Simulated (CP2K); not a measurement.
# C7H12 (1-ethyl-1-cyclopentene): MNDO

What is the vertical singlet–triplet gap of C7H12 (1-ethyl-1-cyclopentene) at MNDO? 

Program for the calculation: CP2K 2026.2.

## 1. The structure to begin with

C7H12: 19 atoms, total charge 0, spin state singlet. SMILES: `CCC1=CCCC1`. The coordinates come from a GFN2-xTB relaxation. This is one conformer, not always the lowest.

Some bond lengths: C1–C2 1.530 Å, C2–C3 1.495 Å, C3–C4 1.324 Å, C4–C5 1.497 Å, C5–C6 1.542 Å, C3–C7 1.505 Å, C6–C7 1.541 Å, C1–H8 1.088 Å, C1–H9 1.088 Å, C1–H10 1.087 Å, C2–H11 1.092 Å, C2–H12 1.093 Å, C4–H13 1.077 Å, C5–H14 1.093 Å, C5–H15 1.093 Å, C6–H16 1.089 Å. Some angles: C1–C2–C3 111.4°, C2–C3–C4 127.3°, C2–C3–C7 121.1°, C4–C3–C7 111.6°, C3–C4–C5 113.1°, C4–C5–C6 104.2°, C5–C6–C7 106.3°, C3–C7–C6 104.7°, C1–C2–H11 109.1°, C1–C2–H12 109.1°.

## 2. Energy and forces at MNDO

The input, calc.inp:

```
&GLOBAL
  PROJECT calc
  RUN_TYPE ENERGY_FORCE
  PRINT_LEVEL MEDIUM
&END

&FORCE_EVAL
  METHOD QS
  &DFT
    &QS
      METHOD MNDO
      EPS_DEFAULT 1.0E-10
      &SE
        &COULOMB
          CUTOFF [angstrom] 50
          RC_RANGE [angstrom] 0
        &END
        &EXCHANGE
          CUTOFF [angstrom] 50
          RC_RANGE [angstrom] 0
        &END
      &END
    &END
    &POISSON
      PERIODIC NONE
      POISSON_SOLVER ANALYTIC
    &END
    &SCF
      SCF_GUESS ATOMIC
      EPS_SCF 1.0E-07
      MAX_SCF 150
      ADDED_MOS 2
      &DIAGONALIZATION
        ALGORITHM STANDARD
      &END
      &MIXING
        METHOD DIRECT_P_MIXING
        ALPHA 0.4
      &END
    &END
    &PRINT
      &MOMENTS
        PERIODIC F
        REFERENCE COM
        MAX_MOMENT 1
      &END
      &MO ON
        ENERGIES T
        OCCUPATION_NUMBERS T
        NDIGITS 6
        &EACH
          QS_SCF 0
        &END
        ADD_LAST NUMERIC
      &END
      &HIRSHFELD OFF
      &END
    &END
  &END
  &SUBSYS
    &CELL
      ABC 16.1 14.8 13.9
      PERIODIC NONE
    &END
    &COORD
      C     -2.393760    -0.833640    -0.315660
      C     -1.057080    -1.435460     0.123560
      C      0.051100    -0.437260     0.019040
      C      0.945450    -0.330900    -0.951450
      C      1.898940     0.805510    -0.750970
      C      1.452160     1.444130     0.579400
      C      0.244120     0.622890     1.069050
      H     -3.184370    -1.577770    -0.251180
      H     -2.327810    -0.484850    -1.343630
      H     -2.662540     0.008960     0.316820
      H     -0.829120    -2.297380    -0.506880
      H     -1.141990    -1.780310     1.157370
      H      1.018300    -0.973240    -1.812930
      H      2.929860     0.446030    -0.705110
      H      1.840690     1.513260    -1.581780
      H      1.176500     2.487580     0.432940
      H      2.259560     1.417200     1.310160
      H      0.431310     0.165150     2.043440
      H     -0.651320     1.240080     1.167810
    &END
    &TOPOLOGY
      &CENTER_COORDINATES
      &END
    &END
  &END
  &PRINT
    &FORCES ON
    &END
  &END
&END
```

On the command line:

```
$ OMP_NUM_THREADS=1 cp2k.psmp -i calc.inp -o calc.out
```

What it wrote:

```text
CP2K| version string:                                       CP2K version 2026.2
[...]
 GLOBAL| Method name                                                        CP2K
[...]
 GLOBAL| Run type                                                   ENERGY_FORCE
[...]
                             - Atoms:                                         19
[...]
                             - Spherical basis functions:                     40
[...]
 Number of electrons:                                                         40
[...]
     1 P_Mix/Diag. 0.40E+00    0.0     0.80612326       -25.7090445708 -2.57E+01
[...]
    15 DIIS/Diag.  0.50E-07    0.0     0.00000009       -39.1680142280 -9.24E-13
  *** SCF run converged in    15 steps ***
  Core-core repulsion energy [eV]:                           3937.85019964462890
  Core Hamiltonian energy [eV]:                             -1595.91223562014852
  Two-electron integral energy [eV]:                        -6815.50766816185751
  Electronic energy [eV]:                                   -5003.66606970107750
  Total energy [eV]:                                        -1065.81587005644860
  Atomic reference energy [eV]:                              1065.36526886523711
  Heat of formation [kcal/mol]:                               -10.39111114632456
[...]
 SE_DIPOLE| Moment [Debye]          0.00746748      -0.01560829       0.03986273
 SE_DIPOLE| Derivative [a.u.]       0.00000000       0.00000000       0.00000000
 ENERGY| Total FORCE_EVAL ( QS ) energy [hartree]            -39.168014227973373
 FORCES| Atomic forces [hartree/bohr]
 FORCES|   Atom     x               y               z               |f|
 FORCES|      1  1.00184950E-02 -6.74662192E-03  3.00476377E-03   1.24465158E-02
 FORCES|      2 -3.74996938E-03  1.40698520E-02 -4.41806433E-03   1.52165140E-02
 FORCES|      3 -2.65872881E-02 -1.04666509E-02  2.17939543E-02   3.59362089E-02
 FORCES|      4  2.08558851E-02 -4.43500600E-03 -2.91506995E-02   3.61164851E-02
 FORCES|      5 -1.43557339E-03  1.94557020E-04  2.47403118E-03   2.86697640E-03
 FORCES|      6 -1.56994318E-03 -4.55897641E-03 -3.14864899E-03   5.75873058E-03
 FORCES|      7  4.77265968E-03  1.95092467E-03 -3.58853280E-04   5.16847784E-03
 FORCES|      8 -1.29688400E-02 -1.12204872E-02  6.59624573E-04   1.71617380E-02
 FORCES|      9 -2.13159930E-03  5.69042749E-03 -1.69329215E-02   1.79902338E-02
 FORCES|     10 -7.47863321E-03  1.30069906E-02  9.24295214E-03   1.76222565E-02
 FORCES|     11  2.30322301E-03 -1.60860610E-02 -7.09222675E-03   1.77303659E-02
 FORCES|     12 -9.20440668E-04 -8.51838973E-03  1.43127445E-02   1.66812718E-02
 FORCES|     13  2.95350179E-03 -3.37396297E-03 -7.95794474E-03   9.13431352E-03
[...]
```

Run time: 0.42 s. Hardware: 1 thread of Arm Neoverse N1, shared host; peak memory 0.14 GiB.

## 3. The triplet at the same level

The input, qs.inp:

```
&GLOBAL
    PROJECT_NAME qs
    RUN_TYPE ENERGY_FORCE
    PRINT_LEVEL MEDIUM
&END GLOBAL

&FORCE_EVAL
    METHOD QS
    &DFT
        CHARGE 0
        MULTIPLICITY 3
        LSD T
        &QS
            METHOD MNDO
            EPS_DEFAULT 1.0E-10
            &SE
                &COULOMB
                    CUTOFF [angstrom] 50
                    RC_RANGE [angstrom] 0
                &END COULOMB
                &EXCHANGE
                    CUTOFF [angstrom] 50
                    RC_RANGE [angstrom] 0
                &END EXCHANGE
            &END SE
        &END QS
        &POISSON
            PERIODIC NONE
            POISSON_SOLVER ANALYTIC
        &END POISSON
        &SCF
            SCF_GUESS ATOMIC
            EPS_SCF 1.0E-07
            MAX_SCF 100
            ADDED_MOS 2
            &DIAGONALIZATION
                ALGORITHM STANDARD
            &END DIAGONALIZATION
            &MIXING
                METHOD DIRECT_P_MIXING
                ALPHA 0.4
            &END MIXING
        &END SCF
        &PRINT
            &MOMENTS
                PERIODIC F
                REFERENCE COM
                MAX_MOMENT 1
            &END MOMENTS
            &MO ON
                ENERGIES T
                OCCUPATION_NUMBERS T
                NDIGITS 6
                &EACH
                    QS_SCF 0
                &END EACH
                ADD_LAST NUMERIC
            &END MO
            &HIRSHFELD OFF
            &END HIRSHFELD
        &END PRINT
    &END DFT
    &SUBSYS
        &CELL
            ABC [angstrom] 16.1 14.8 13.9
            PERIODIC NONE
        &END CELL
        &COORD
            C     -2.393760    -0.833640    -0.315660
            C     -1.057080    -1.435460     0.123560
            C      0.051100    -0.437260     0.019040
            C      0.945450    -0.330900    -0.951450
            C      1.898940     0.805510    -0.750970
            C      1.452160     1.444130     0.579400
            C      0.244120     0.622890     1.069050
            H     -3.184370    -1.577770    -0.251180
            H     -2.327810    -0.484850    -1.343630
            H     -2.662540     0.008960     0.316820
            H     -0.829120    -2.297380    -0.506880
            H     -1.141990    -1.780310     1.157370
            H      1.018300    -0.973240    -1.812930
            H      2.929860     0.446030    -0.705110
            H      1.840690     1.513260    -1.581780
            H      1.176500     2.487580     0.432940
            H      2.259560     1.417200     1.310160
            H      0.431310     0.165150     2.043440
            H     -0.651320     1.240080     1.167810
        &END COORD
        &TOPOLOGY
            &CENTER_COORDINATES
            &END CENTER_COORDINATES
        &END TOPOLOGY
    &END SUBSYS
    &PRINT
        &FORCES ON
        &END FORCES
    &END PRINT
&END FORCE_EVAL
```

On the command line:

```
$ OMP_NUM_THREADS=1 cp2k.psmp -i qs.inp > qs.out 2>&1
```

What it wrote:

```text
CP2K| version string:                                       CP2K version 2026.2
[...]
 GLOBAL| Method name                                                        CP2K
[...]
 GLOBAL| Run type                                                   ENERGY_FORCE
[...]
                             - Atoms:                                         19
[...]
                             - Spherical basis functions:                     40
[...]
 Number of electrons:                                                         21
[...]
     1 P_Mix/Diag. 0.40E+00    0.0     0.40283946       -25.7090445708 -2.57E+01
[...]
    20 DIIS/Diag.  0.57E-07    0.0     0.00000008       -39.0944160074  1.28E-13
  *** SCF run converged in    20 steps ***
  Core-core repulsion energy [eV]:                           3937.85019964462890
  Core Hamiltonian energy [eV]:                             -1593.36861772885686
  Two-electron integral energy [eV]:                        -6816.58948508384310
  Electronic energy [eV]:                                   -5001.66336027077887
  Total energy [eV]:                                        -1063.81316062614974
  Atomic reference energy [eV]:                              1065.36526886523711
  Heat of formation [kcal/mol]:                                35.79246912359103
[...]
 SE_DIPOLE| Moment [Debye]          0.06024469      -0.08281572      -0.06223650
 SE_DIPOLE| Derivative [a.u.]       0.00000000       0.00000000       0.00000000
 ENERGY| Total FORCE_EVAL ( QS ) energy [hartree]            -39.094416007432912
 FORCES| Atomic forces [hartree/bohr]
 FORCES|   Atom     x               y               z               |f|
 FORCES|      1  9.57395029E-03 -5.96409556E-03  2.53939998E-03   1.15619857E-02
 FORCES|      2  7.59135674E-04  1.66605374E-02 -5.74022043E-03   1.76380250E-02
 FORCES|      3 -1.40619595E-01 -2.31152173E-02  1.48020988E-01   2.05471158E-01
 FORCES|      4  1.35526225E-01  1.33498541E-02 -1.49068061E-01   2.01908056E-01
 FORCES|      5 -6.82006484E-03 -3.56730988E-03  3.49174519E-03   8.45170211E-03
 FORCES|      6 -1.52251487E-03 -4.49407844E-03 -3.13008513E-03   5.68438435E-03
 FORCES|      7  6.08283142E-03 -1.26930007E-03 -5.55056228E-03   8.33190869E-03
 FORCES|      8 -1.28249481E-02 -1.13298348E-02  7.01783848E-04   1.71270824E-02
 FORCES|      9 -2.11108177E-03  5.66309327E-03 -1.69004045E-02   1.79485644E-02
 FORCES|     10 -7.43762439E-03  1.29893029E-02  9.28948418E-03   1.76163209E-02
 FORCES|     11  2.41750425E-03 -1.59961554E-02 -7.23439493E-03   1.77216756E-02
 FORCES|     12 -9.13306941E-04 -8.12458894E-03  1.46131401E-02   1.67447585E-02
 FORCES|     13  2.73360308E-03 -3.77816146E-03 -7.73042442E-03   9.02809789E-03
[...]
```

Run time: 0.48 s. Hardware: 1 thread of Arm Neoverse N1, shared host; peak memory 0.14 GiB.

## 4. Results

Level: MNDO.

| quantity | value |
| --- | --- |
| singlet: total energy | -39.16801 Eh |
| singlet: dipole moment | 0.04 D |
| singlet: HOMO energy | -9.73 eV |
| singlet: LUMO energy | 0.94 eV |
| singlet: HOMO–LUMO gap | 10.67 eV |
| singlet: heat of formation at this unrelaxed shape | -10.4 kcal/mol |
| singlet: largest force on an atom | 1.857 eV/Å |
| triplet: total energy | -39.09442 Eh |
| triplet: dipole moment | 0.12 D |
| triplet: HOMO energy (highest over α and β) | -7.87 eV |
| triplet: LUMO energy (lowest over α and β) | -1.04 eV |
| triplet: heat of formation at this unrelaxed shape | 35.8 kcal/mol |
| triplet: largest force on an atom | 10.566 eV/Å |
| vertical energy of the triplet above the singlet | 2.003 eV |

**Reading.** At this shape the triplet lies 2.00 eV (193 kJ/mol) above the singlet. The largest force (singlet) is 1.86 eV/Å: the shape isn't a stationary point for this species at this level.
